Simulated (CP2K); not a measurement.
# singlet C2H2FSi− at 3 levels

Aim: a comparison of 3 runs (B3LYP/6-31G*, AM1, PM3) of singlet C2H2FSi−. 

The results are computed with CP2K 2026.2.

4 further runs of the same task are left out: 1 that didn't finish, 3 set aside as unsound or not needed. Runs told in other sessions of the task aren't counted.

### 1 The molecule

C2H2FSi−: 6 atoms, total charge -1, spin state singlet. SMILES of the parent species: `C#C[SiH]F`. The shape is that of a PBE0-D4/def2-TZVP optimisation. That shape belongs to the parent species and isn't relaxed for this state.

Bond lengths: C1–C2 1.209 Å, C2–Si3 1.806 Å, Si3–F4 1.599 Å, C1–H5 1.066 Å, Si3–H6 1.485 Å. Angles: C1–C2–Si3 173.2°, C2–Si3–F4 109.8°, C2–C1–H5 179.1°, C2–Si3–H6 111.2°, F4–Si3–H6 108.3°.

### 2 A single-point energy at B3LYP/6-31G(d) (spherical functions) (run 1)

The input, molecule.inp:

```
&GLOBAL
  PROJECT_NAME molecule
  RUN_TYPE ENERGY
  PRINT_LEVEL MEDIUM
&END
&FORCE_EVAL
  METHOD QUICKSTEP
  &DFT
    BASIS_SET_FILE_NAME ./6_31gs.basis
    POTENTIAL_FILE_NAME POTENTIAL
    CHARGE -1
    MULTIPLICITY 1
    &QS
      METHOD GAPW
      EPS_DEFAULT 1.0E-10
    &END
    &MGRID
      CUTOFF 280
      REL_CUTOFF 50
      NGRIDS 4
    &END
    &POISSON
      PERIODIC NONE
      POISSON_SOLVER WAVELET
    &END
    &SCF
      SCF_GUESS ATOMIC
      EPS_SCF 1.0E-07
      MAX_SCF 100
      ADDED_MOS 10
      &DIAGONALIZATION
        ALGORITHM STANDARD
      &END
      &MIXING
        METHOD DIRECT_P_MIXING
        ALPHA 0.4
      &END
    &END
    &XC
      &XC_FUNCTIONAL
        &HYB_GGA_XC_B3LYP
        &END
      &END
      &HF
        FRACTION 0.2
        &SCREENING
          EPS_SCHWARZ 1.0E-10
          SCREEN_ON_INITIAL_P F
        &END
        &INTERACTION_POTENTIAL
          POTENTIAL_TYPE COULOMB
        &END
        &MEMORY
          MAX_MEMORY 1050
        &END
      &END
    &END
    &PRINT
      &MOMENTS
        PERIODIC F
        REFERENCE COM
        MAX_MOMENT 1
      &END
      &MO ON
        ENERGIES T
        OCCUPATION_NUMBERS T
        NDIGITS 6
        &EACH
          QS_SCF 0
        &END
        ADD_LAST NUMERIC
      &END
      &LOWDIN ON
      &END
      &HIRSHFELD OFF
      &END
    &END
  &END
  &SUBSYS
    &CELL
      ABC [angstrom] 14.8 14.8 14.8
      PERIODIC NONE
    &END
    &COORD
      C      7.587950     6.332400     5.976050
      C      7.590250     6.798700     7.091650
      Si     7.808150     7.479100     8.750550
      F      6.991850     6.600100     9.808550
      H      7.570150     5.923200     4.991450
      H      7.312750     8.876800     8.826050
    &END
    &KIND C
      BASIS_SET 6-31Gs
      POTENTIAL ALL
      LEBEDEV_GRID 194
      RADIAL_GRID 100
    &END
    &KIND Si
      BASIS_SET 6-31Gs
      POTENTIAL ALL
      LEBEDEV_GRID 194
      RADIAL_GRID 100
    &END
    &KIND F
      BASIS_SET 6-31Gs
      POTENTIAL ALL
      LEBEDEV_GRID 194
      RADIAL_GRID 100
    &END
    &KIND H
      BASIS_SET 6-31Gs
      POTENTIAL ALL
      LEBEDEV_GRID 194
      RADIAL_GRID 100
    &END
  &END
&END
```

On the command line:

```
$ OMP_NUM_THREADS=1 cp2k.psmp molecule.inp > molecule.out
```

What it wrote:

```text
CP2K| version string:                                       CP2K version 2026.2
[...]
 GLOBAL| Method name                                                        CP2K
[...]
 GLOBAL| Run type                                                         ENERGY
[...]
 DFT| Spin restricted Kohn-Sham (RKS) calculation                            RKS
 DFT| Multiplicity                                                             1
[...]
 DFT| Charge                                                                  -1
[...]
 FUNCTIONAL| HYB_GGA_XC_B3LYP:
[...]
 QS| Method:                                                                GAPW
[...]
 QS| Density cutoff [a.u.]:                                                140.0
[...]
 QS| Relative density cutoff [a.u.]:                                        25.0
[...]
                             - Atoms:                                          6
[...]
                             - Spherical basis functions:                     64
[...]
 Number of electrons:                                                         38
[...]
     1 P_Mix/Diag. 0.40E+00    6.8     0.66918784      -474.2139090023 -4.74E+02
[...]
    16 DIIS/Diag.  0.20E-06    3.5     0.00000008      -466.7049359590 -1.14E-13
  *** SCF run converged in    16 steps ***
[...]
  Overlap energy of the core charge distribution:               0.00005883089949
  Self energy of the core charge distribution:               -291.27023808536688
  Core Hamiltonian energy:                                   -179.90185822758176
  Hartree energy:                                              78.85343769274448
  Exchange-correlation energy:                                -11.40416285405507
  Hartree-Fock Exchange energy:                                -8.35022585288183
[...]
                     Mulliken Population Analysis
 #  Atom  Element  Kind  Atomic population                           Net charge
       1     C        1          6.279299                             -0.279299
       2     C        1          6.121847                             -0.121847
       3     Si       2         14.058712                             -0.058712
       4     F        3          9.456137                             -0.456137
       5     H        4          0.908076                              0.091924
       6     H        4          1.175930                             -0.175930
 # Total charge                             38.000000                 -1.000000
[...]
  Dipole moment [Debye]
    X= -0.2079560E+01 Y= -0.1100492E+01 Z= -0.1393336E+01  Total=      2.7344171
 ENERGY| Total FORCE_EVAL ( QS ) energy [hartree]           -466.704935959010868
[...]
```

Wall time 61 s (1 thread of Arm Neoverse V1, shared host); peak memory 1.3 GiB.

### 3 A single-point energy at AM1 (run 2)

The input, molecule.xyz:

```xyz
6

C      0.118100    -0.680000    -1.605700
C      0.120400    -0.213700    -0.490100
Si     0.338300     0.466700     1.168800
F     -0.478000    -0.412300     2.226800
H      0.100300    -1.089200    -2.590300
H     -0.157100     1.864400     1.244300
```

The input, job.inp:

```
&GLOBAL
  PROJECT job
  RUN_TYPE ENERGY
  PRINT_LEVEL MEDIUM
&END GLOBAL

&FORCE_EVAL
  METHOD QUICKSTEP
  &DFT
    CHARGE -1
    MULTIPLICITY 1
    &QS
      METHOD AM1
      EPS_DEFAULT 1.0E-10
      &SE
        &COULOMB
          CUTOFF [angstrom] 50
          RC_RANGE [angstrom] 0
        &END COULOMB
        &EXCHANGE
          CUTOFF [angstrom] 50
          RC_RANGE [angstrom] 0
        &END EXCHANGE
      &END SE
    &END QS
    &POISSON
      PERIODIC NONE
      POISSON_SOLVER ANALYTIC
    &END POISSON
    &SCF
      SCF_GUESS ATOMIC
      EPS_SCF 1.0E-06
      MAX_SCF 150
      &DIAGONALIZATION
        ALGORITHM STANDARD
      &END DIAGONALIZATION
      &MIXING
        METHOD DIRECT_P_MIXING
        ALPHA 0.4
      &END MIXING
    &END SCF
    &PRINT
      &MOMENTS
        PERIODIC F
        REFERENCE COM
        MAX_MOMENT 1
      &END MOMENTS
      &MO ON
        ENERGIES T
        OCCUPATION_NUMBERS T
        NDIGITS 6
        &EACH
          QS_SCF 0
        &END EACH
        ADD_LAST NUMERIC
      &END MO
      &HIRSHFELD OFF
      &END HIRSHFELD
    &END PRINT
  &END DFT
  &SUBSYS
    &CELL
      ABC [angstrom] 10.8 13 14.8
      PERIODIC NONE
    &END CELL
    &TOPOLOGY
      COORD_FILE_NAME molecule.xyz
      COORD_FILE_FORMAT XYZ
      &CENTER_COORDINATES
      &END CENTER_COORDINATES
    &END TOPOLOGY
  &END SUBSYS
&END FORCE_EVAL
```

On the command line:

```
$ OMP_NUM_THREADS=1 cp2k.psmp -i job.inp > job.out 2>&1
```

What it wrote:

```text
CP2K| version string:                                       CP2K version 2026.2
[...]
 GLOBAL| Method name                                                        CP2K
[...]
 GLOBAL| Run type                                                         ENERGY
[...]
                             - Atoms:                                          6
[...]
                             - Spherical basis functions:                     18
[...]
 Number of electrons:                                                         22
[...]
     1 P_Mix/Diag. 0.40E+00    0.0     0.95336850       -27.1083417468 -2.71E+01
[...]
    17 DIIS/Diag.  0.18E-06    0.0     0.00000029       -31.3522256395 -8.78E-12
  *** SCF run converged in    17 steps ***
  Core-core repulsion energy [eV]:                            974.12867457385744
  Core Hamiltonian energy [eV]:                             -1427.10488387554142
  Two-electron integral energy [eV]:                         -800.32247466489139
  Electronic energy [eV]:                                   -1827.26612120798700
  Total energy [eV]:                                         -853.13744663412967
  Atomic reference energy [eV]:                               850.57584488311181
  Heat of formation [kcal/mol]:                               -59.07194438588518
[...]
 SE_DIPOLE| Moment [Debye]          1.30662207       0.93710092       1.52682136
 SE_DIPOLE| Derivative [a.u.]       0.00000000       0.00000000       0.00000000
 ENERGY| Total FORCE_EVAL ( QS ) energy [hartree]            -31.352225639512092
[...]
```

It took 0.26 s on 1 thread of Arm Neoverse V1, shared host.

### 4 A single-point energy at PM3 (run 3)

molecule.xyz is that of step 3.

The input, mol.inp:

```
&GLOBAL
    PROJECT_NAME mol
    RUN_TYPE ENERGY
    PRINT_LEVEL MEDIUM
&END
&FORCE_EVAL
    METHOD QS
    &DFT
        CHARGE -1
        MULTIPLICITY 1
        &QS
            METHOD PM3
            EPS_DEFAULT 1.0E-10
            &SE
                &COULOMB
                    CUTOFF [angstrom] 50
                    RC_RANGE [angstrom] 0
                &END
                &EXCHANGE
                    CUTOFF [angstrom] 50
                    RC_RANGE [angstrom] 0
                &END
            &END
        &END
        &POISSON
            PERIODIC NONE
            POISSON_SOLVER ANALYTIC
        &END
        &SCF
            SCF_GUESS ATOMIC
            EPS_SCF 1.0E-07
            MAX_SCF 30
            &OT ON
                MINIMIZER CG
                PRECONDITIONER FULL_SINGLE_INVERSE
            &END
            &OUTER_SCF
                EPS_SCF 1.0E-07
                MAX_SCF 5
            &END
        &END
        &PRINT
            &MOMENTS
                PERIODIC F
                REFERENCE COM
                MAX_MOMENT 1
            &END
            &MO_CUBES
                NLUMO 3
                NHOMO -1
                WRITE_CUBE F
            &END
            &HIRSHFELD OFF
            &END
        &END
    &END
    &SUBSYS
        &CELL
            ABC [angstrom] 12.8 15 16.8
            PERIODIC NONE
        &END
        &TOPOLOGY
            COORD_FILE_NAME molecule.xyz
            COORD_FILE_FORMAT XYZ
            &CENTER_COORDINATES
            &END
        &END
    &END
&END
```

On the command line:

```
$ OMP_NUM_THREADS=1 cp2k.psmp -i mol.inp -o mol.out
```

What it wrote:

```text
CP2K| version string:                                       CP2K version 2026.2
[...]
 GLOBAL| Method name                                                        CP2K
[...]
 GLOBAL| Run type                                                         ENERGY
[...]
                             - Atoms:                                          6
[...]
                             - Spherical basis functions:                     18
[...]
 Number of electrons:                                                         22
[...]
     1 OT CG       0.80E-01    0.0     0.34118358       -25.4059679994 -2.54E+01
[...]
    17 OT CG       0.28E+00    0.0     0.00000004       -28.7193128500 -3.06E-13
  *** SCF run converged in    17 steps ***
  Core-core repulsion energy [eV]:                            873.66305385068176
  Core Hamiltonian energy [eV]:                             -1313.28804099285662
  Two-electron integral energy [eV]:                         -683.73451783117923
  Electronic energy [eV]:                                   -1655.15529990844630
  Total energy [eV]:                                         -781.49224605776453
  Atomic reference energy [eV]:                               778.77093688311152
  Heat of formation [kcal/mol]:                               -62.75488535952975
[...]
 SE_DIPOLE| Moment [Debye]          3.06195168       1.14823274       1.83814821
 SE_DIPOLE| Derivative [a.u.]       0.00000000       0.00000000       0.00000000
 *** WARNING in qs_scf_post_se.F:140 :: Printing of MO cube files not ***
 *** implemented for Semi-Empirical method.                           ***
 ENERGY| Total FORCE_EVAL ( QS ) energy [hartree]            -28.719312849995767
[...]
```

It took 0.72 s on 1 thread of Arm Neoverse V1, shared host.

### 5 All runs side by side

```
run                               level  scheme  SCF convergence threshold  energy (Eh)  HOMO energy (eV)  wall time
  1  B3LYP/6-31G* (spherical functions)    GAPW                      1e-07  -466.704936              1.70       61 s
  2                                 AM1       –                      1e-06   -31.352226             -1.38     0.26 s
  3                                 PM3       –                      1e-07   -28.719313                 –     0.72 s
```

### 6 Results

| quantity | value |
| --- | --- |
| run 3: total energy | -28.71931 Eh |
| run 3: heat of formation | -62.8 kcal/mol |

**Reading.** In run 1 the HOMO lies above zero, from self-interaction, a short basis or an electron that isn't bound. Force-field and semi-empirical energies have zeros of their own, so their totals don't compare. All runs together took 62 s, the longest 61 s.
